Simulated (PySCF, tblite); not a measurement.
# C₃H₇Br: changes of charge, part 2 of 2

tblite 0.8.0 and PySCF 2.14.0. Atoms count from 0. Earlier steps stand in the parts before.

## Step 10: Geometry optimisation at PBE0-D3(BJ)/def2-SVP

This step treats C₃H₇Br+ (doublet), labelled `CCC[Br+]` (the label fixes atoms and charge, not where charge and spin sit).

The job: settings as JSON, then the geometry in Å.

```
{"job": {"xc": "PBE0", "basis": "def2-SVP", "d3": "d3bj", "grid": 1, "kind": "geom"}, "charge": 1, "multiplicity": 2}
C     -1.216684     0.429970    -0.106064
C     -0.128659    -0.595253    -0.223781
C      1.251475    -0.182316     0.235528
Br     1.582159     1.750841     0.287637
H     -1.245932     0.869952     0.897806
H     -2.187368     0.001475    -0.341995
H     -1.038399     1.286056    -0.768278
H     -0.075315    -0.914418    -1.279307
H     -0.410377    -1.519950     0.301541
H      1.439199    -0.504861     1.269563
H      2.053025    -0.616146    -0.371348
```

The program printed:

```text
step   0  E = -2691.48277671  max force = 0.016087
step   1  E = -2691.48547894  max force = 0.005140
step   2  E = -2691.48586612  max force = 0.003266
step   3  E = -2691.48599228  max force = 0.001384
step   4  E = -2691.48601739  max force = 0.000478
step   5  E = -2691.48606237  max force = 0.001691
step   6  E = -2691.48609738  max force = 0.002498
step   7  E = -2691.48612943  max force = 0.002093
step   8  E = -2691.48614665  max force = 0.000792
step   9  E = -2691.48615419  max force = 0.000629
step  10  E = -2691.48615579  max force = 0.000382
optimisation converged
```

It took 85 s on 1 thread of Arm Neoverse V1, shared host.

Step by step:

```
step  energy from step 0 (eV)  largest force component (eV/Å)
   0                   0.0000                          0.8272
   1                  -0.0735                          0.2643
   2                  -0.0841                          0.1679
   3                  -0.0875                          0.0712
   4                  -0.0882                          0.0246
   5                  -0.0894                          0.0870
   6                  -0.0904                          0.1285
   7                  -0.0912                          0.1076
   8                  -0.0917                          0.0407
   9                  -0.0919                          0.0323
  10                  -0.0919                          0.0196
```

Close pairs (by a distance rule), those that changed most:

```
  bond  before (Å)  after (Å)  change (Å)
C2–Br3       1.962      1.918      -0.044
 C2–H9       1.099      1.125      +0.026
 C0–H5       1.087      1.098      +0.011
 C0–C1       1.500      1.510      +0.011
 C0–H4       1.096      1.107      +0.010
 C1–C2       1.512      1.502      -0.010
C2–H10       1.095      1.104      +0.009
 C1–H7       1.104      1.112      +0.008
```

The end geometry stands in the next job.

```
                         at the end point                 value
  point group (found at 0.08 Å tolerance)                    C1
rotational constants (GHz, main isotopes)  10.746, 2.390, 2.055
                                     ⟨S²⟩                 0.752
```

## Step 11: Harmonic vibrations (C₃H₇Br+ (doublet), CCC[Br+]): PBE0-D3(BJ)/def2-SVP

The job: settings as JSON, then the geometry in Å.

```
{"job": {"xc": "PBE0", "basis": "def2-SVP", "d3": "d3bj", "grid": 2, "kind": "hessian"}, "charge": 1, "multiplicity": 2}
C     -1.210756     0.517998    -0.050954
C     -0.180277    -0.571338    -0.232704
C      1.232007    -0.267907     0.179136
Br     1.895034     1.496487    -0.178173
H     -1.210795     0.907539     0.984811
H     -2.218162     0.127818    -0.248522
H     -1.040989     1.371535    -0.725973
H     -0.149280    -0.895917    -1.295632
H     -0.451495    -1.487140     0.324523
H      1.333926    -0.229432     1.298781
H      2.015283    -0.967842    -0.159282
```

The program printed:

```text
coarse grid: 40176 points
cycle   1  E = -2691.4495489436  dE = -5.285e-01  |g| = 2.531e-01  |ddm| = 2.280e+00
cycle   2  E = -2691.3437548447  dE =  1.058e-01  |g| = 4.497e-01  |ddm| = 9.864e-01
cycle   3  E = -2691.4791518434  dE = -1.354e-01  |g| = 9.695e-02  |ddm| = 8.044e-01
cycle   4  E = -2691.4850257106  dE = -5.874e-03  |g| = 4.195e-02  |ddm| = 1.561e-01
cycle   5  E = -2691.4859927942  dE = -9.671e-04  |g| = 1.435e-02  |ddm| = 5.018e-02
cycle   6  E = -2691.4860994242  dE = -1.066e-04  |g| = 5.434e-03  |ddm| = 2.066e-02
cycle   7  E = -2691.4861260942  dE = -2.667e-05  |g| = 2.471e-03  |ddm| = 1.146e-02
cycle   8  E = -2691.4861360147  dE = -9.920e-06  |g| = 9.358e-04  |ddm| = 8.055e-03
final grid: 84304 points
cycle   9  E = -2691.4861413343  dE = -4.074e-06  |g| = 1.018e-03  |ddm| = 6.142e-03
cycle  10  E = -2691.4861435324  dE = -2.198e-06  |g| = 1.656e-03  |ddm| = 5.931e-03
cycle  11  E = -2691.4861459258  dE = -2.393e-06  |g| = 4.728e-04  |ddm| = 2.633e-03
cycle  12  E = -2691.4861485844  dE = -2.659e-06  |g| = 4.476e-04  |ddm| = 5.022e-03
cycle  13  E = -2691.4861551210  dE = -6.537e-06  |g| = 2.835e-04  |ddm| = 1.839e-02
cycle  14  E = -2691.4861562919  dE = -1.171e-06  |g| = 2.043e-04  |ddm| = 6.322e-03
cycle  15  E = -2691.4861569566  dE = -6.648e-07  |g| = 6.449e-05  |ddm| = 7.737e-03
cycle  16  E = -2691.4861569803  dE = -2.368e-08  |g| = 1.802e-05  |ddm| = 1.451e-03
cycle  17  E = -2691.4861569816  dE = -1.310e-09  |g| = 1.063e-05  |ddm| = 2.119e-04
cycle  18  E = -2691.4861569820  dE = -3.906e-10  |g| = 5.889e-06  |ddm| = 8.510e-05
cycle  19  E = -2691.4861569821  dE = -5.775e-11  |g| = 1.597e-06  |ddm| = 3.367e-05
converged SCF energy = -2691.4861569821

mode    cm-1
  1      77.6
  2     208.5
  3     245.8
  4     412.0
  5     522.9
  6     652.9
  7     747.4
  8     877.3
  9     951.8
 10     964.3
 11    1035.4
 12    1110.1
 13    1133.9
 14    1218.6
 15    1250.1
 16    1298.9
 17    1348.4
 18    1384.9
 19    1416.0
 20    1449.2
 21    2851.2
 22    2966.1
 23    3022.3
 24    3073.6
 25    3088.5
 26    3123.2
 27    3179.8
ZPE 236.926  H(298)-E 254.314  G(298)-E 157.045 kJ/mol  S 326.24 J/(mol K)
```

Wall time 5.2 min (1 thread of Arm Neoverse V1, shared host); peak memory 1.8 GiB.

Zero-point energy 236.93 kJ/mol (xTB gave 231.04).

## Step 12: Single point (C₃H₇Br): wB97X-D3(BJ)/ma-def2-TZVP

Geometry: PBE0-D3(BJ)/def2-SVP, that of another charge or spin state.

Settings changed since step 11:

```diff
@@ -1,2 +1,2 @@
-{"job": {"xc": "PBE0", "basis": "def2-SVP", "d3": "d3bj", "grid": 2, "kind": "hessian"}, "charge": 1, "multiplicity": 2}
+{"job": {"kind": "sp", "xc": "wB97X", "basis": "ma-def2-TZVP", "d3": "d3bj", "grid": 2}, "charge": 0, "multiplicity": 1}
 C     -1.210756     0.517998    -0.050954
```

The program printed:

```text
coarse grid: 40176 points
cycle   1  E = -2692.6928427169  dE = -7.232e-01  |g| = 3.470e-01  |ddm| = 2.230e+00
cycle   2  E = -2692.7082035920  dE = -1.536e-02  |g| = 2.361e-01  |ddm| = 4.895e-01
cycle   3  E = -2692.7194230277  dE = -1.122e-02  |g| = 4.471e-02  |ddm| = 1.816e-01
cycle   4  E = -2692.7199201207  dE = -4.971e-04  |g| = 1.610e-02  |ddm| = 4.212e-02
cycle   5  E = -2692.7199829715  dE = -6.285e-05  |g| = 3.249e-03  |ddm| = 2.386e-02
cycle   6  E = -2692.7199873166  dE = -4.345e-06  |g| = 1.187e-03  |ddm| = 8.409e-03
final grid: 84304 points
cycle   7  E = -2692.7199835365  dE = -4.991e-07  |g| = 8.707e-04  |ddm| = 4.836e-03
cycle   8  E = -2692.7199836324  dE = -9.595e-08  |g| = 7.457e-04  |ddm| = 1.565e-03
cycle   9  E = -2692.7199837134  dE = -8.103e-08  |g| = 7.459e-05  |ddm| = 6.707e-04
cycle  10  E = -2692.7199837188  dE = -5.356e-09  |g| = 4.714e-05  |ddm| = 5.846e-04
converged SCF energy = -2692.7199837188
```

Wall time 9.5 s (1 thread of Arm Neoverse V1, shared host); peak memory 0.78 GiB.

## Step 13: Single point (C3H7Br+ (doublet), CCC[Br+]): wB97X-D3(BJ)/ma-def2-TZVP

Geometry: PBE0-D3(BJ)/def2-SVP.

Settings changed since step 12:

```diff
@@ -1,2 +1,2 @@
-{"job": {"kind": "sp", "xc": "wB97X", "basis": "ma-def2-TZVP", "d3": "d3bj", "grid": 2}, "charge": 0, "multiplicity": 1}
+{"job": {"kind": "sp", "xc": "wB97X", "basis": "ma-def2-TZVP", "d3": "d3bj", "grid": 2}, "charge": 1, "multiplicity": 2}
 C     -1.210756     0.517998    -0.050954
```

The program printed:

```text
final grid: 84304 points
cycle   1  E = -2692.3354846666  dE = -3.307e-02  |g| = 1.796e-01  |ddm| = 5.426e-01
cycle   2  E = -2692.3408952345  dE = -5.411e-03  |g| = 1.523e-01  |ddm| = 2.511e-01
cycle   3  E = -2692.3454656377  dE = -4.570e-03  |g| = 1.136e-02  |ddm| = 8.814e-02
cycle   4  E = -2692.3455908726  dE = -1.252e-04  |g| = 5.285e-03  |ddm| = 1.643e-02
cycle   5  E = -2692.3456530421  dE = -6.217e-05  |g| = 2.926e-03  |ddm| = 1.111e-02
cycle   6  E = -2692.3456987127  dE = -4.567e-05  |g| = 1.749e-03  |ddm| = 1.193e-02
cycle   7  E = -2692.3457177161  dE = -1.900e-05  |g| = 6.534e-04  |ddm| = 1.104e-02
cycle   8  E = -2692.3457203672  dE = -2.651e-06  |g| = 2.506e-04  |ddm| = 5.266e-03
cycle   9  E = -2692.3457206131  dE = -2.458e-07  |g| = 1.790e-04  |ddm| = 8.719e-04
cycle  10  E = -2692.3457207825  dE = -1.695e-07  |g| = 1.513e-04  |ddm| = 6.219e-04
cycle  11  E = -2692.3457210419  dE = -2.594e-07  |g| = 1.276e-04  |ddm| = 1.050e-03
cycle  12  E = -2692.3457213264  dE = -2.845e-07  |g| = 1.134e-04  |ddm| = 1.326e-03
cycle  13  E = -2692.3457216468  dE = -3.204e-07  |g| = 1.008e-04  |ddm| = 1.710e-03
cycle  14  E = -2692.3457219563  dE = -3.094e-07  |g| = 8.891e-05  |ddm| = 1.897e-03
cycle  15  E = -2692.3457223289  dE = -3.726e-07  |g| = 7.038e-05  |ddm| = 2.875e-03
cycle  16  E = -2692.3457226288  dE = -3.000e-07  |g| = 3.766e-05  |ddm| = 3.851e-03
cycle  17  E = -2692.3457226998  dE = -7.100e-08  |g| = 1.293e-05  |ddm| = 2.361e-03
cycle  18  E = -2692.3457227037  dE = -3.830e-09  |g| = 5.510e-06  |ddm| = 5.847e-04
converged SCF energy = -2692.3457227037
```

Wall time 33 s (1 thread of Arm Neoverse V1, shared host); peak memory 0.79 GiB.

## Step 14: Changes of charge: wB97X-D3(BJ)/ma-def2-TZVP

This step combines the energies above: geometries from PBE0-D3(BJ)/def2-SVP, zero-point and thermal terms from PBE0-D3(BJ)/def2-SVP.

The job: settings as JSON, then the geometry in Å.

```
{"job": {"kind": "rx", "dirs": [1], "geom": {"xc": "PBE0", "basis": "def2-SVP", "d3": "d3bj", "grid": 1}, "hess": 1, "level": {"xc": "wB97X", "basis": "ma-def2-TZVP", "d3": "d3bj"}}, "charge": 0, "multiplicity": 1}
C     -1.250078     0.383498     0.015903
C     -0.098161    -0.546067    -0.324578
C      1.230853    -0.154333     0.284806
Br     1.899560     1.550699    -0.389992
H     -1.405665     0.445038     1.104967
H     -2.188444     0.032193    -0.437810
H     -1.055929     1.402206    -0.352054
H      0.018022    -0.628837    -1.417826
H     -0.319401    -1.566432     0.038190
H      1.164329    -0.033156     1.375005
H      2.017190    -0.884800     0.056618
```

Output (the driver's rows laid out field by field):

```text
ionisation and electron attachment, wB97X-D3(BJ)/ma-def2-TZVP // PBE0-D3(BJ)/def2-SVP

row 1
  change                  oxidation
  charge                  1
  multiplicity            2
  vertical_ev             10.3695
  vertical_s2             0.753
  formula                 C3H7Br
  smiles                  CCC[Br+]
  kept                    yes
  pieces                  1
  point_group             C1
  adiabatic_electronic_ev 10.3969
  adiabatic_ev            10.2728
  free_energy_ev          10.2481
  s2                      0.753
  bonds_moved             2 3 1.952 1.918; 2 9 1.099 1.125; 1 2 1.514 1.502; 1 7 1.103 1.112
  spin_on                 3 Br 0.864
  charge_moved            3 Br 0.733
  vertical_back_ev        10.1842
  relaxation_parent_ev    0.2127
  relaxation_ion_ev       -0.0274
  reorganisation_ev       0.1853
  faults                  relaxed_structure_higher_than_vertical
```

Wall time 12 min (1 thread of Arm Neoverse V1, shared host); peak memory 0.79 GiB.

Energy taken up on oxidation, or given off on reduction (eV; adiabatic with zero-point energy):

```
                    change   product  vertical  adiabatic  free energy  reorganisation  ⟨S²⟩
oxidation (multiplicity 2)  CCC[Br+]     10.37      10.27        10.25            0.19  0.75
```

On oxidation to multiplicity 2 charge changes most on Br3 (+0.73 e); the spin sits on Br3 (0.86); the bond C2–Br3 goes from 1.952 to 1.918 Å.

The driver flags rows whose values are rough: a relaxed structure above the vertical one (oxidation).

## Step 15: Single point (C₃H₇Br): wB97X-D3(BJ)/def2-SV(P)

Geometry: PBE0-D3(BJ)/def2-SVP.

Settings changed since step 14:

```diff
@@ -1,2 +1,2 @@
-{"job": {"kind": "rx", "dirs": [1], "geom": {"xc": "PBE0", "basis": "def2-SVP", "d3": "d3bj", "grid": 1}, "hess": 1, "level": {"xc": "wB97X", "basis": "ma-def2-TZVP", "d3": "d3bj"}}, "charge": 0, "multiplicity": 1}
+{"job": {"kind": "sp", "xc": "wB97X", "basis": "def2-SV(P)", "d3": "d3bj", "grid": 2, "scf": {"level_shift": 0.3, "max_cycle": 100}}, "charge": 0, "multiplicity": 1}
 C     -1.250078     0.383498     0.015903
```

The program printed:

```text
final grid: 84304 points
cycle   1  E = -2692.2024800278  dE = -7.278e-01  |g| = 4.320e-01  |ddm| = 2.939e+00
cycle   2  E = -2692.2596307656  dE = -5.715e-02  |g| = 2.004e-01  |ddm| = 6.488e-01
cycle   3  E = -2692.2694913293  dE = -9.861e-03  |g| = 4.962e-02  |ddm| = 2.174e-01
cycle   4  E = -2692.2704685284  dE = -9.772e-04  |g| = 1.885e-02  |ddm| = 8.994e-02
cycle   5  E = -2692.2706497302  dE = -1.812e-04  |g| = 7.415e-03  |ddm| = 4.612e-02
cycle   6  E = -2692.2706931808  dE = -4.345e-05  |g| = 3.339e-03  |ddm| = 2.617e-02
cycle   7  E = -2692.2707034235  dE = -1.024e-05  |g| = 1.280e-03  |ddm| = 1.528e-02
cycle   8  E = -2692.2707051525  dE = -1.729e-06  |g| = 5.005e-04  |ddm| = 6.853e-03
cycle   9  E = -2692.2707054116  dE = -2.591e-07  |g| = 1.930e-04  |ddm| = 2.679e-03
cycle  10  E = -2692.2707054500  dE = -3.845e-08  |g| = 7.214e-05  |ddm| = 1.059e-03
cycle  11  E = -2692.2707054554  dE = -5.381e-09  |g| = 2.679e-05  |ddm| = 3.889e-04
level shift removed, Fock matrix diagonalised once more
converged SCF energy = -2692.2707054554
```

It took 3.5 s on 1 thread of Arm Neoverse V1, shared host; peak memory 0.58 GiB.

## Step 16: Single point (C₃H₇Br+ (doublet)): wB97X-D3(BJ)/def2-SV(P)

Geometry: PBE0-D3(BJ)/def2-SVP, that of another charge or spin state.

Settings changed since step 15:

```diff
@@ -1,2 +1,2 @@
-{"job": {"kind": "sp", "xc": "wB97X", "basis": "def2-SV(P)", "d3": "d3bj", "grid": 2, "scf": {"level_shift": 0.3, "max_cycle": 100}}, "charge": 0, "multiplicity": 1}
+{"job": {"kind": "sp", "xc": "wB97X", "basis": "def2-SV(P)", "d3": "d3bj", "grid": 2, "scf": {"level_shift": 0.3, "max_cycle": 100}}, "charge": 1, "multiplicity": 2}
 C     -1.250078     0.383498     0.015903
```

The program printed (excerpt; [...] marks lines left out):

```text
final grid: 84304 points
cycle   1  E = -2691.6648602224  dE = -1.902e-01  |g| = 5.003e-01  |ddm| = 2.080e+00
cycle   2  E = -2691.8135594978  dE = -1.487e-01  |g| = 2.938e-01  |ddm| = 7.564e-01
cycle   3  E = -2691.8558879500  dE = -4.233e-02  |g| = 1.036e-01  |ddm| = 2.834e-01
cycle   4  E = -2691.8656786675  dE = -9.791e-03  |g| = 5.287e-02  |ddm| = 1.384e-01
cycle   5  E = -2691.8709090330  dE = -5.230e-03  |g| = 3.738e-02  |ddm| = 9.622e-02
cycle   6  E = -2691.8764717603  dE = -5.563e-03  |g| = 2.846e-02  |ddm| = 1.179e-01
cycle   7  E = -2691.8811565900  dE = -4.685e-03  |g| = 2.198e-02  |ddm| = 1.220e-01
cycle   8  E = -2691.8840001370  dE = -2.844e-03  |g| = 1.721e-02  |ddm| = 9.307e-02
cycle   9  E = -2691.8857119635  dE = -1.712e-03  |g| = 1.463e-02  |ddm| = 8.288e-02
cycle  10  E = -2691.8864003622  dE = -6.884e-04  |g| = 7.663e-03  |ddm| = 4.069e-02
[... 43 cycles left out ...]
cycle  54  E = -2691.8874495295  dE =  4.294e-08  |g| = 2.573e-04  |ddm| = 3.397e-03
cycle  55  E = -2691.8874496076  dE = -7.807e-08  |g| = 6.826e-05  |ddm| = 5.001e-04
cycle  56  E = -2691.8874496771  dE = -6.949e-08  |g| = 7.242e-05  |ddm| = 1.375e-03
cycle  57  E = -2691.8874497192  dE = -4.209e-08  |g| = 6.035e-05  |ddm| = 9.075e-04
cycle  58  E = -2691.8874497917  dE = -7.257e-08  |g| = 1.143e-04  |ddm| = 2.075e-03
cycle  59  E = -2691.8874498719  dE = -8.014e-08  |g| = 1.606e-04  |ddm| = 2.811e-03
cycle  60  E = -2691.8874499284  dE = -5.652e-08  |g| = 1.169e-04  |ddm| = 1.789e-03
cycle  61  E = -2691.8874499619  dE = -3.350e-08  |g| = 7.928e-05  |ddm| = 1.180e-03
cycle  62  E = -2691.8874499796  dE = -1.771e-08  |g| = 4.819e-05  |ddm| = 6.706e-04
cycle  63  E = -2691.8874499895  dE = -9.861e-09  |g| = 3.072e-05  |ddm| = 4.236e-04
level shift removed, Fock matrix diagonalised once more
converged SCF energy = -2691.8874499895
```

Run time: 27 s. Hardware: 1 thread of Arm Neoverse V1, shared host; peak memory 0.58 GiB.

## Step 17: Single point (C3H7Br): wB97X-D3(BJ)/def2-SV(P)

Geometry: PBE0-D3(BJ)/def2-SVP, that of another charge or spin state.

The job: settings as JSON, then the geometry in Å.

```
{"job": {"kind": "sp", "xc": "wB97X", "basis": "def2-SV(P)", "d3": "d3bj", "grid": 2, "scf": {"level_shift": 0.3, "max_cycle": 100}}, "charge": 0, "multiplicity": 1}
C     -1.210756     0.517998    -0.050954
C     -0.180277    -0.571338    -0.232704
C      1.232007    -0.267907     0.179136
Br     1.895034     1.496487    -0.178173
H     -1.210795     0.907539     0.984811
H     -2.218162     0.127818    -0.248522
H     -1.040989     1.371535    -0.725973
H     -0.149280    -0.895917    -1.295632
H     -0.451495    -1.487140     0.324523
H      1.333926    -0.229432     1.298781
H      2.015283    -0.967842    -0.159282
```

The program printed:

```text
final grid: 84304 points
cycle   1  E = -2692.1952628537  dE = -6.837e-01  |g| = 4.334e-01  |ddm| = 2.971e+00
cycle   2  E = -2692.2520473818  dE = -5.678e-02  |g| = 2.012e-01  |ddm| = 6.766e-01
cycle   3  E = -2692.2620400880  dE = -9.993e-03  |g| = 4.923e-02  |ddm| = 2.185e-01
cycle   4  E = -2692.2630191744  dE = -9.791e-04  |g| = 1.868e-02  |ddm| = 9.433e-02
cycle   5  E = -2692.2631999701  dE = -1.808e-04  |g| = 7.376e-03  |ddm| = 4.904e-02
cycle   6  E = -2692.2632425690  dE = -4.260e-05  |g| = 3.305e-03  |ddm| = 2.809e-02
cycle   7  E = -2692.2632524434  dE = -9.874e-06  |g| = 1.259e-03  |ddm| = 1.639e-02
cycle   8  E = -2692.2632540903  dE = -1.647e-06  |g| = 4.876e-04  |ddm| = 7.343e-03
cycle   9  E = -2692.2632543336  dE = -2.433e-07  |g| = 1.856e-04  |ddm| = 2.862e-03
cycle  10  E = -2692.2632543694  dE = -3.581e-08  |g| = 6.983e-05  |ddm| = 1.123e-03
cycle  11  E = -2692.2632543745  dE = -5.144e-09  |g| = 2.661e-05  |ddm| = 4.163e-04
level shift removed, Fock matrix diagonalised once more
converged SCF energy = -2692.2632543745
```

Wall time 3.5 s (1 thread of Arm Neoverse V1, shared host); peak memory 0.58 GiB.

## Step 18: Single point (C₃H₇Br+ (doublet), CCC[Br+]): wB97X-D3(BJ)/def2-SV(P)

Geometry: PBE0-D3(BJ)/def2-SVP.

Settings changed since step 17:

```diff
@@ -1,2 +1,2 @@
-{"job": {"kind": "sp", "xc": "wB97X", "basis": "def2-SV(P)", "d3": "d3bj", "grid": 2, "scf": {"level_shift": 0.3, "max_cycle": 100}}, "charge": 0, "multiplicity": 1}
+{"job": {"kind": "sp", "xc": "wB97X", "basis": "def2-SV(P)", "d3": "d3bj", "grid": 2, "scf": {"level_shift": 0.3, "max_cycle": 100}}, "charge": 1, "multiplicity": 2}
 C     -1.210756     0.517998    -0.050954
```

The program printed (excerpt; [...] marks lines left out):

```text
final grid: 84304 points
cycle   1  E = -2691.6965450566  dE = -1.850e-01  |g| = 4.652e-01  |ddm| = 2.103e+00
cycle   2  E = -2691.8321183531  dE = -1.356e-01  |g| = 2.504e-01  |ddm| = 7.409e-01
cycle   3  E = -2691.8644541112  dE = -3.234e-02  |g| = 8.144e-02  |ddm| = 2.593e-01
cycle   4  E = -2691.8713062231  dE = -6.852e-03  |g| = 4.157e-02  |ddm| = 1.347e-01
cycle   5  E = -2691.8749568724  dE = -3.651e-03  |g| = 3.011e-02  |ddm| = 9.088e-02
cycle   6  E = -2691.8786381912  dE = -3.681e-03  |g| = 2.369e-02  |ddm| = 1.026e-01
cycle   7  E = -2691.8820227348  dE = -3.385e-03  |g| = 1.860e-02  |ddm| = 1.141e-01
cycle   8  E = -2691.8838571237  dE = -1.834e-03  |g| = 1.463e-02  |ddm| = 6.788e-02
cycle   9  E = -2691.8854222350  dE = -1.565e-03  |g| = 1.720e-02  |ddm| = 9.854e-02
cycle  10  E = -2691.8861663632  dE = -7.441e-04  |g| = 1.133e-02  |ddm| = 4.847e-02
[... 15 cycles left out ...]
cycle  26  E = -2691.8868496718  dE = -4.661e-07  |g| = 1.784e-04  |ddm| = 1.880e-03
cycle  27  E = -2691.8868506617  dE = -9.900e-07  |g| = 2.815e-04  |ddm| = 4.991e-03
cycle  28  E = -2691.8868512841  dE = -6.224e-07  |g| = 2.417e-04  |ddm| = 3.682e-03
cycle  29  E = -2691.8868517694  dE = -4.853e-07  |g| = 2.349e-04  |ddm| = 3.788e-03
cycle  30  E = -2691.8868520518  dE = -2.825e-07  |g| = 1.873e-04  |ddm| = 2.792e-03
cycle  31  E = -2691.8868522399  dE = -1.881e-07  |g| = 1.728e-04  |ddm| = 2.707e-03
cycle  32  E = -2691.8868523309  dE = -9.102e-08  |g| = 1.189e-04  |ddm| = 1.702e-03
cycle  33  E = -2691.8868523751  dE = -4.417e-08  |g| = 8.813e-05  |ddm| = 1.255e-03
cycle  34  E = -2691.8868523966  dE = -2.149e-08  |g| = 6.753e-05  |ddm| = 9.659e-04
cycle  35  E = -2691.8868524058  dE = -9.256e-09  |g| = 5.506e-05  |ddm| = 8.048e-04
level shift removed, Fock matrix diagonalised once more
converged SCF energy = -2691.8868524058
```

Run time: 16 s. Hardware: 1 thread of Arm Neoverse V1, shared host; peak memory 0.58 GiB.

## Step 19: Results

This closing draws on all 2 parts.

| quantity | value |
| --- | --- |
| strongest single infrared mode (GFN2-xTB) | 1270 cm⁻¹, 40 km/mol |
| zero-point energy (GFN2-xTB) | 58.4 kcal/mol |
| point group | C1 |
| rotational constants (main isotopes) | 11.11, 2.27, 2.02 GHz |
| surface potential, least and greatest | -0.70 V and 1.03 V |
| ionisation energy (wB97X-D3(BJ)/ma-def2-TZVP) | vertical 10.37 eV, adiabatic 10.27 eV |

**Reading.** All 27 modes are real, so the xTB geometry is a minimum. The strongest single mode, at 1270 cm⁻¹, is spread over several atoms, H9, H8, H10, H7 among them. Unscaled tight-binding wavenumbers are off by several per cent, some by more. Its intensities can rank the bands wrongly. Over 3 steps the energy fell by 0.025 eV; of the close pairs, C0–H4 changed most, 1.089 to 1.102 Å (PBE0/def2-SVP). Steps that list no spin-orbit terms leave them out, which matters at and beside the heavy atoms. At wB97X-D3(BJ)/ma-def2-TZVP, relaxation with the zero-point term after oxidation moves the energy taken up from 10.37 eV (vertical) to 10.27 eV (adiabatic, with zero-point energy). The driver flags rows whose values are rough: a relaxed structure above the vertical one (oxidation).
